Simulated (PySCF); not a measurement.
# CsI: NMR shieldings, spin-spin couplings, relativistic core levels

Aim: compute the NMR shieldings, spin-spin couplings, relativistic core levels of CsI (`[I][Cs]`).

Programs: PySCF 2.14.0, with routines of our own; each step states its level. All values are computed. Atoms count from 0.

### 1 The starting structure

2 atoms, charge 0, multiplicity 1; geometry from: GFN2-xTB.

### 2 Optimising the geometry at PBE0-D3(BJ)/def2-SVP

Job settings and geometry (Å):

```
{"job": {"xc": "PBE0", "basis": "def2-SVP", "d3": "d3bj", "grid": 1, "maxiter": 30, "shake": 0.01, "kind": "geom"}, "charge": 0, "multiplicity": 1}
I      1.692290    -0.028290     0.001150
Cs    -1.674810    -0.000520    -0.013280
```

On the command line:

```console
$ OMP_NUM_THREADS=1 python heavy_run.py task.json out
```

One launch serves the whole session: the jobs run in the order shown.

Standard output:

```text
step   0  E = -317.95430337  max force = 0.001683
step   1  E = -317.95449133  max force = 0.000873
step   2  E = -317.95450059  max force = 0.000515
step   3  E = -317.95449787  max force = 0.000567
step   4  E = -317.95447919  max force = 0.000342
step   5  E = -317.95448144  max force = 0.000337
optimisation converged
```

Run time: 8.2 s. Hardware: 1 thread of Arm Neoverse V1, shared host; peak memory 0.27 GiB.

The steps of the relaxation:

```
step  energy from step 0 (eV)  largest force component (eV/Å)
   0                   0.0000                          0.0865
   1                  -0.0051                          0.0449
   2                  -0.0054                          0.0265
   3                  -0.0053                          0.0292
   4                  -0.0048                          0.0176
   5                  -0.0048                          0.0173
```

The bond:

```
  bond  before (Å)  after (Å)  change (Å)
I0–Cs1       3.367      3.373      +0.005
```

The final coordinates are the input of the step that follows.

```
                         at the end point         value
  point group (found at 0.08 Å tolerance)         Cinfv
rotational constants (GHz, main isotopes)  0.684, 0.684
                        dipole moment (D)         11.79
```

### 3 NMR shieldings: PBE0/pcJ-2 Cs:dyall-v3z I:dyall-v3z (triple-zeta basis), spin–orbit

Job settings and geometry (Å):

```
{"job": {"kind": "hnmr", "xc": "PBE0", "basis": {"default": "pcJ-2", "Cs": "dyall-v3z", "I": "dyall-v3z"}, "rel": "so"}, "charge": 0, "multiplicity": 1}
I      1.681720    -0.181814     0.131743
Cs    -1.662536     0.153094    -0.147754
```

With the program's defaults for keys left out, this is: PBE0/pcJ-2 Cs:dyall-v3z I:dyall-v3z GIAO NMR shielding, X2C with spin-orbit coupling, screened-nuclear two-electron part, Gaussian nuclei, gas phase.

Standard output:

```text
spin-free SCF
coarse grid: 16896 points
cycle   1  E = -14901.2596018833  dE = -6.916e-01  |g| = 4.473e-01  |ddm| = 1.949e+00
cycle   2  E = -14901.2538902741  dE =  5.712e-03  |g| = 4.537e-01  |ddm| = 1.063e+00
cycle   3  E = -14901.2981996252  dE = -4.431e-02  |g| = 9.881e-02  |ddm| = 5.606e-01
cycle   4  E = -14901.2986703588  dE = -4.707e-04  |g| = 2.776e-02  |ddm| = 3.941e-02
cycle   5  E = -14901.2988490468  dE = -1.787e-04  |g| = 5.122e-03  |ddm| = 2.989e-02
cycle   6  E = -14901.2988570203  dE = -7.973e-06  |g| = 1.231e-03  |ddm| = 7.316e-03
final grid: 29456 points
cycle   7  E = -14901.2982705799  dE = -8.443e-04  |g| = 1.254e-01  |ddm| = 1.149e-02
cycle   8  E = -14901.2982705249  dE =  5.498e-08  |g| = 1.764e-03  |ddm| = 2.385e-03
cycle   9  E = -14901.2982704481  dE =  7.683e-08  |g| = 1.701e-03  |ddm| = 2.546e-03
cycle  10  E = -14901.2982710187  dE = -5.706e-07  |g| = 8.929e-05  |ddm| = 1.363e-03
cycle  11  E = -14901.2982710195  dE = -7.694e-10  |g| = 2.467e-05  |ddm| = 7.362e-05
converged SCF energy = -14901.2982710195
two-component SCF
cycle   1  E = -14899.1893019780  dE = -1.490e+04  |FDS-SDF| = 1.902e+02
cycle   2  E = -14904.1214082172  dE = -4.932e+00  |FDS-SDF| = 6.046e-01
cycle   3  E = -14904.1228067726  dE = -1.399e-03  |FDS-SDF| = 2.120e-02
cycle   4  E = -14904.1228234658  dE = -1.669e-05  |FDS-SDF| = 1.089e-02
cycle   5  E = -14904.1228270770  dE = -3.611e-06  |FDS-SDF| = 1.826e-03
cycle   6  E = -14904.1228274112  dE = -3.342e-07  |FDS-SDF| = 5.261e-04
cycle   7  E = -14904.1228274524  dE = -4.120e-08  |FDS-SDF| = 1.361e-04
cycle   8  E = -14904.1228274558  dE = -3.409e-09  |FDS-SDF| = 2.431e-05
converged, E = -14904.1228274558

Field gradients (au) and densities at the nuclei (bohr^-3)
atom        Vxx        Vyy        Vzz        centre      nuclear mean
  0 I     -0.2489    -0.2490     0.4979     248943.373     238989.687
  1 Cs     0.4540     0.4540    -0.9080     296712.167     283574.192
without picture change
  0 I                            0.5335                    540917.173
  1 Cs                          -0.9479                    655580.323

Core orbital energies (eV)
atom   shell        mean    spread
  0 I  1s       -33015.760   0.000
  0 I  2s        -5123.135   0.000
  0 I  3s        -1042.154   0.000
  0 I  4s         -184.615   0.000
  0 I  5s          -16.158   0.000
  0 I  2p1/2     -4803.017   0.000
  0 I  2p3/2     -4504.771   0.001
  0 I  3p1/2      -909.654   0.000
  0 I  3p3/2      -852.942   0.003
  0 I  4p1/2      -137.800   0.000
  0 I  4p3/2      -126.709   0.011
  0 I  3d3/2      -620.209   0.003
  0 I  3d5/2      -608.444   0.004
  0 I  4d3/2       -50.995   0.017
  0 I  4d5/2       -49.245   0.023
  1 Cs 1s       -35829.500   0.000
  1 Cs 2s        -5646.673   0.000
  1 Cs 3s        -1185.627   0.000
  1 Cs 4s         -228.847   0.000
  1 Cs 5s          -29.377   0.000
  1 Cs 2p1/2     -5308.491   0.000
  1 Cs 2p3/2     -4956.804   0.001
  1 Cs 3p1/2     -1044.251   0.000
  1 Cs 3p3/2      -976.189   0.000
  1 Cs 4p1/2      -177.505   0.000
  1 Cs 4p3/2      -163.569   0.010
  1 Cs 5p1/2       -16.411   0.000
  1 Cs 5p3/2       -14.733   0.031
  1 Cs 3d3/2      -728.552   0.000
  1 Cs 3d5/2      -714.279   0.000
  1 Cs 4d3/2       -79.576   0.014
  1 Cs 4d5/2       -77.251   0.019

vertical triplet (scalar unrestricted SCF): 3.911 eV

Shielding tensors (ppm)
atom      isotropic    diamagn.    paramagn.     s11        s22        s33       span
  0 I      5937.48     5079.31      858.18    5509.03    5509.05    6794.37    1285.34
  1 Cs     6748.98     5310.78     1438.20    6503.13    6503.13    7240.67     737.55
```

Run time: 5.9 min. Hardware: 1 thread of Arm Neoverse V1, shared host; peak memory 1.6 GiB.

From this job:

```
                       quantity       value
energy from spin-orbit coupling  -2.8246 Eh
```

### 4 Spin-spin couplings: PBE0/pcJ-2 Cs:dyall-v3z I:dyall-v3z (triple-zeta basis), spin–orbit

Job settings and geometry (Å):

```
{"job": {"kind": "hj", "xc": "PBE0", "basis": {"default": "pcJ-2", "Cs": "dyall-v3z", "I": "dyall-v3z"}, "rel": "so", "atoms": [1, 0]}, "charge": 0, "multiplicity": 1}
I      1.681720    -0.181814     0.131743
Cs    -1.662536     0.153094    -0.147754
```

With the program's defaults for keys left out, this is: PBE0/pcJ-2 Cs:dyall-v3z I:dyall-v3z indirect spin-spin coupling, X2C with spin-orbit coupling, screened-nuclear two-electron part, Gaussian nuclei, gas phase.

Standard output:

```text
spin-free SCF
coarse grid: 16896 points
cycle   1  E = -14901.2596018833  dE = -6.916e-01  |g| = 4.473e-01  |ddm| = 1.949e+00
cycle   2  E = -14901.2538902741  dE =  5.712e-03  |g| = 4.537e-01  |ddm| = 1.063e+00
cycle   3  E = -14901.2981996252  dE = -4.431e-02  |g| = 9.881e-02  |ddm| = 5.606e-01
cycle   4  E = -14901.2986703588  dE = -4.707e-04  |g| = 2.776e-02  |ddm| = 3.941e-02
cycle   5  E = -14901.2988490468  dE = -1.787e-04  |g| = 5.122e-03  |ddm| = 2.989e-02
cycle   6  E = -14901.2988570203  dE = -7.973e-06  |g| = 1.231e-03  |ddm| = 7.316e-03
final grid: 29456 points
cycle   7  E = -14901.2982705799  dE = -8.443e-04  |g| = 1.254e-01  |ddm| = 1.149e-02
cycle   8  E = -14901.2982705249  dE =  5.498e-08  |g| = 1.764e-03  |ddm| = 2.385e-03
cycle   9  E = -14901.2982704481  dE =  7.683e-08  |g| = 1.701e-03  |ddm| = 2.546e-03
cycle  10  E = -14901.2982710187  dE = -5.706e-07  |g| = 8.929e-05  |ddm| = 1.363e-03
cycle  11  E = -14901.2982710195  dE = -7.694e-10  |g| = 2.467e-05  |ddm| = 7.362e-05
converged SCF energy = -14901.2982710195
two-component SCF
cycle   1  E = -14899.1893019780  dE = -1.490e+04  |FDS-SDF| = 1.902e+02
cycle   2  E = -14904.1214082172  dE = -4.932e+00  |FDS-SDF| = 6.046e-01
cycle   3  E = -14904.1228067726  dE = -1.399e-03  |FDS-SDF| = 2.120e-02
cycle   4  E = -14904.1228234658  dE = -1.669e-05  |FDS-SDF| = 1.089e-02
cycle   5  E = -14904.1228270770  dE = -3.611e-06  |FDS-SDF| = 1.826e-03
cycle   6  E = -14904.1228274112  dE = -3.342e-07  |FDS-SDF| = 5.261e-04
cycle   7  E = -14904.1228274524  dE = -4.120e-08  |FDS-SDF| = 1.361e-04
cycle   8  E = -14904.1228274558  dE = -3.409e-09  |FDS-SDF| = 2.431e-05
converged, E = -14904.1228274558

Indirect spin-spin couplings
  i        j     bonds      J/Hz   K/1e19 T2/J   anisotropy/Hz
  1 133Cs   0 127I    1      144.72      452.79       753.2
```

It took 6.6 min on 1 thread of Arm Neoverse V1, shared host; peak memory 1.2 GiB.

In short:

```
                       quantity       value
energy from spin-orbit coupling  -2.8246 Eh
```

### 5 Relativistic core levels: PBE0/pcJ-2 Cs:dyall-v3z I:dyall-v3z (triple-zeta basis), spin–orbit

Job settings and geometry (Å):

```
{"job": {"kind": "hxps", "xc": "PBE0", "basis": {"default": "pcJ-2", "Cs": "dyall-v3z", "I": "dyall-v3z"}, "rel": "so", "holes": [[1, "3d"], [0, "3d"]]}, "charge": 0, "multiplicity": 1}
I      1.681720    -0.181814     0.131743
Cs    -1.662536     0.153094    -0.147754
```

With the program's defaults for keys left out, this is: PBE0/pcJ-2 Cs:dyall-v3z I:dyall-v3z core ionisation, delta-SCF with one localised hole, X2C with spin-orbit coupling, screened-nuclear two-electron part, Gaussian nuclei, gas phase.

Standard output:

```text
spin-free SCF
coarse grid: 16896 points
cycle   1  E = -14901.2596018833  dE = -6.916e-01  |g| = 4.473e-01  |ddm| = 1.949e+00
cycle   2  E = -14901.2538902741  dE =  5.712e-03  |g| = 4.537e-01  |ddm| = 1.063e+00
cycle   3  E = -14901.2981996252  dE = -4.431e-02  |g| = 9.881e-02  |ddm| = 5.606e-01
cycle   4  E = -14901.2986703588  dE = -4.707e-04  |g| = 2.776e-02  |ddm| = 3.941e-02
cycle   5  E = -14901.2988490468  dE = -1.787e-04  |g| = 5.122e-03  |ddm| = 2.989e-02
cycle   6  E = -14901.2988570203  dE = -7.973e-06  |g| = 1.231e-03  |ddm| = 7.316e-03
final grid: 29456 points
cycle   7  E = -14901.2982705799  dE = -8.443e-04  |g| = 1.254e-01  |ddm| = 1.149e-02
cycle   8  E = -14901.2982705249  dE =  5.498e-08  |g| = 1.764e-03  |ddm| = 2.385e-03
cycle   9  E = -14901.2982704481  dE =  7.683e-08  |g| = 1.701e-03  |ddm| = 2.546e-03
cycle  10  E = -14901.2982710187  dE = -5.706e-07  |g| = 8.929e-05  |ddm| = 1.363e-03
cycle  11  E = -14901.2982710195  dE = -7.694e-10  |g| = 2.467e-05  |ddm| = 7.362e-05
converged SCF energy = -14901.2982710195
two-component SCF
cycle   1  E = -14899.1893019780  dE = -1.490e+04  |FDS-SDF| = 1.902e+02
cycle   2  E = -14904.1214082172  dE = -4.932e+00  |FDS-SDF| = 6.046e-01
cycle   3  E = -14904.1228067726  dE = -1.399e-03  |FDS-SDF| = 2.120e-02
cycle   4  E = -14904.1228234658  dE = -1.669e-05  |FDS-SDF| = 1.089e-02
cycle   5  E = -14904.1228270770  dE = -3.611e-06  |FDS-SDF| = 1.826e-03
cycle   6  E = -14904.1228274112  dE = -3.342e-07  |FDS-SDF| = 5.261e-04
cycle   7  E = -14904.1228274524  dE = -4.120e-08  |FDS-SDF| = 1.361e-04
cycle   8  E = -14904.1228274558  dE = -3.409e-09  |FDS-SDF| = 2.431e-05
converged, E = -14904.1228274558

Field gradients (au) and densities at the nuclei (bohr^-3)
atom        Vxx        Vyy        Vzz        centre      nuclear mean
  0 I     -0.2489    -0.2490     0.4979     248943.373     238989.687
  1 Cs     0.4540     0.4540    -0.9080     296712.167     283574.192
without picture change
  0 I                            0.5335                    540917.173
  1 Cs                          -0.9479                    655580.323

Core orbital energies (eV)
atom   shell        mean    spread
  0 I  1s       -33015.760   0.000
  0 I  2s        -5123.135   0.000
  0 I  3s        -1042.154   0.000
  0 I  4s         -184.615   0.000
  0 I  5s          -16.158   0.000
  0 I  2p1/2     -4803.017   0.000
  0 I  2p3/2     -4504.771   0.001
  0 I  3p1/2      -909.654   0.000
  0 I  3p3/2      -852.942   0.003
  0 I  4p1/2      -137.800   0.000
  0 I  4p3/2      -126.709   0.011
  0 I  3d3/2      -620.209   0.003
  0 I  3d5/2      -608.444   0.004
  0 I  4d3/2       -50.995   0.017
  0 I  4d5/2       -49.245   0.023
  1 Cs 1s       -35829.500   0.000
  1 Cs 2s        -5646.673   0.000
  1 Cs 3s        -1185.627   0.000
  1 Cs 4s         -228.847   0.000
  1 Cs 5s          -29.377   0.000
  1 Cs 2p1/2     -5308.491   0.000
  1 Cs 2p3/2     -4956.804   0.001
  1 Cs 3p1/2     -1044.251   0.000
  1 Cs 3p3/2      -976.189   0.000
  1 Cs 4p1/2      -177.505   0.000
  1 Cs 4p3/2      -163.569   0.010
  1 Cs 5p1/2       -16.411   0.000
  1 Cs 5p3/2       -14.733   0.031
  1 Cs 3d3/2      -728.552   0.000
  1 Cs 3d5/2      -714.279   0.000
  1 Cs 4d3/2       -79.576   0.014
  1 Cs 4d5/2       -77.251   0.019

hole in 3d5/2 of atom 1
cycle   1  E = -14876.6532829307  dE = -1.488e+04  |FDS-SDF| = 5.056e+00
cycle   2  E = -14876.6774384192  dE = -2.416e-02  |FDS-SDF| = 3.538e+00
cycle   3  E = -14877.2683902733  dE = -5.910e-01  |FDS-SDF| = 5.016e-01
cycle   4  E = -14877.3364482542  dE = -6.806e-02  |FDS-SDF| = 2.382e-01
cycle   5  E = -14877.3436046451  dE = -7.156e-03  |FDS-SDF| = 4.786e-02
cycle   6  E = -14877.3443882951  dE = -7.836e-04  |FDS-SDF| = 6.655e-03
cycle   7  E = -14877.3444173989  dE = -2.910e-05  |FDS-SDF| = 2.114e-03
cycle   8  E = -14877.3444214276  dE = -4.029e-06  |FDS-SDF| = 7.733e-04
cycle   9  E = -14877.3444220788  dE = -6.511e-07  |FDS-SDF| = 2.953e-04
cycle  10  E = -14877.3444221527  dE = -7.396e-08  |FDS-SDF| = 9.771e-05
converged, E = -14877.3444221527
hole in 3d5/2 of atom 0
cycle   1  E = -14880.6058457320  dE = -1.488e+04  |FDS-SDF| = 4.796e+00
cycle   2  E = -14880.8942881731  dE = -2.884e-01  |FDS-SDF| = 3.492e+00
cycle   3  E = -14881.3195117659  dE = -4.252e-01  |FDS-SDF| = 9.208e-02
cycle   4  E = -14881.3199876993  dE = -4.759e-04  |FDS-SDF| = 2.410e-02
cycle   5  E = -14881.3200179336  dE = -3.023e-05  |FDS-SDF| = 4.959e-03
cycle   6  E = -14881.3200193717  dE = -1.438e-06  |FDS-SDF| = 7.242e-04
cycle   7  E = -14881.3200194206  dE = -4.892e-08  |FDS-SDF| = 7.374e-05
converged, E = -14881.3200194206

Core binding energies (eV)
atom   line    delta-SCF   -orbital   splitting
  1 Cs 3d5/2     728.678     714.28    14.273
  0 I  3d5/2     620.495     608.44    11.764
```

It took 5.8 min on 1 thread of Arm Neoverse V1, shared host; peak memory 1.4 GiB.

Key values:

```
                       quantity       value
energy from spin-orbit coupling  -2.8246 Eh
```

### 6 Summary of results

```
                                                                                                     quantity                                    value
                                                                                                  point group                                    Cinfv
                                                                         rotational constants (main isotopes)                           0.68, 0.68 GHz
energy from spin-orbit coupling (step 3, PBE0/pcJ-2 Cs:dyall-v3z I:dyall-v3z (triple-zeta basis), spin–orbit)                               -2.8246 Eh
                     shieldings (step 3, PBE0/pcJ-2 Cs:dyall-v3z I:dyall-v3z (triple-zeta basis), spin–orbit)                I0 5937.5, Cs1 6749.0 ppm
energy from spin-orbit coupling (step 4, PBE0/pcJ-2 Cs:dyall-v3z I:dyall-v3z (triple-zeta basis), spin–orbit)                               -2.8246 Eh
       largest reduced coupling (step 4, PBE0/pcJ-2 Cs:dyall-v3z I:dyall-v3z (triple-zeta basis), spin–orbit)  Cs1–I0: J = 144.7 Hz, K = 453·10¹⁹ T²/J
       Cs1 3d5/2 binding energy (step 5, PBE0/pcJ-2 Cs:dyall-v3z I:dyall-v3z (triple-zeta basis), spin–orbit)                 728.7 eV, 3d3/2 743.0 eV
        I0 3d5/2 binding energy (step 5, PBE0/pcJ-2 Cs:dyall-v3z I:dyall-v3z (triple-zeta basis), spin–orbit)                 620.5 eV, 3d3/2 632.3 eV
energy from spin-orbit coupling (step 5, PBE0/pcJ-2 Cs:dyall-v3z I:dyall-v3z (triple-zeta basis), spin–orbit)                               -2.8246 Eh
```

In words: Relaxing lowered the energy by 0.005 eV in 5 steps; the close pair that moved most is I0–Cs1, from 3.367 to 3.373 Å. In step 3, I0 has the widest tensor, 1285 ppm.
